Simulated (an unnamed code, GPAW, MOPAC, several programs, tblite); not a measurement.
**PdSTe (Janus 1T monolayer) from semi-empirical methods to plane-wave DFT**

PdSTe (Janus 1T monolayer), relaxed with r2SCAN in the unnamed code, was computed with several methods. The sheet's in-plane cell has a = 3.762 Å, b = 3.762 Å (γ = 120.0°), and its outermost atoms lie 2.64 Å apart along the normal. Pd is surrounded by 3 S at 2.48 Å and 3 Te at 2.61 Å; S is surrounded by 3 Pd at 2.48 Å; Te is surrounded by 3 Pd at 2.61 Å. All values are calculated for a non-magnetic cell, which may be hypothetical.

```
Pd S Te
1.0
     3.76218    0.00000    0.00000
    -1.88109    3.25814    0.00000
     0.00000    0.00000   30.17986
Pd S Te
1 1 1
Direct
  0.00000 0.00000 0.30111
  0.33333 0.66667 0.34055
  0.66667 0.33333 0.25298
```
Periodic in the plane only; c spans the vacuum.

Gaps and times are for a single point on this cell. Times are rough, from shared hosts (Arm Neoverse V1), and each method has its own mesh and cell size. PM7 (MOPAC) and PM6 (MOPAC): levels, charges or heat of formation failed a check of plausibility, so no values are given. PM6 (MOPAC), PM7 (MOPAC), GFN1-xTB (tblite), GFN2-xTB (tblite) treat a cluster of cells at its zone centre, which samples few k points: where these miss a band edge, the gap comes out too large for that reason alone. Gaps from k meshes are read at a limited set of points (mesh, symmetry points, PBE's band edges), so each method's own least gap may be somewhat smaller. xTB and the PM methods were fitted mostly to molecules, and can miss a solid's gap by electronvolts. Minimal bases can be far off for gaps. GLLB-SC's gap includes the derivative discontinuity. d marks a direct gap, i an indirect one (no mark: not told apart), a dash a value that wasn't computed or didn't pass its checks.

```
                              method              kind  gap (eV)  atoms computed  processor time
                   GFN1-xTB (tblite)     tight binding      0.63              27
                   GFN2-xTB (tblite)     tight binding      0.18              27
                         PM7 (MOPAC)    semi-empirical         –              27
light PBE (260 eV and a coarse mesh)  light plane-wave    0.36 i               3             6 s
                         PM6 (MOPAC)    semi-empirical         –              27
              PBE/single zeta (GPAW)       small basis    0.43 i               3
                                 PBE         semilocal    0.39 i               3            24 s
                              r2SCAN         semilocal    0.49 i               3            58 s
                      GLLB-SC (GPAW)   model potential      0.48               3
```

Against r2SCAN (0.49 eV) and with closed or daggered gaps left aside, the nearest gap at the points sampled is that of GLLB-SC (GPAW) (-0.01 eV) and the farthest that of GFN2-xTB (tblite) (-0.31 eV). r2SCAN is only a yardstick of convenience: semilocal gaps usually lie below measured ones, which GLLB-SC and hybrids aim to mend.

Spin-orbit coupling is left out, which matters wherever the heavy atoms make up the band edges.
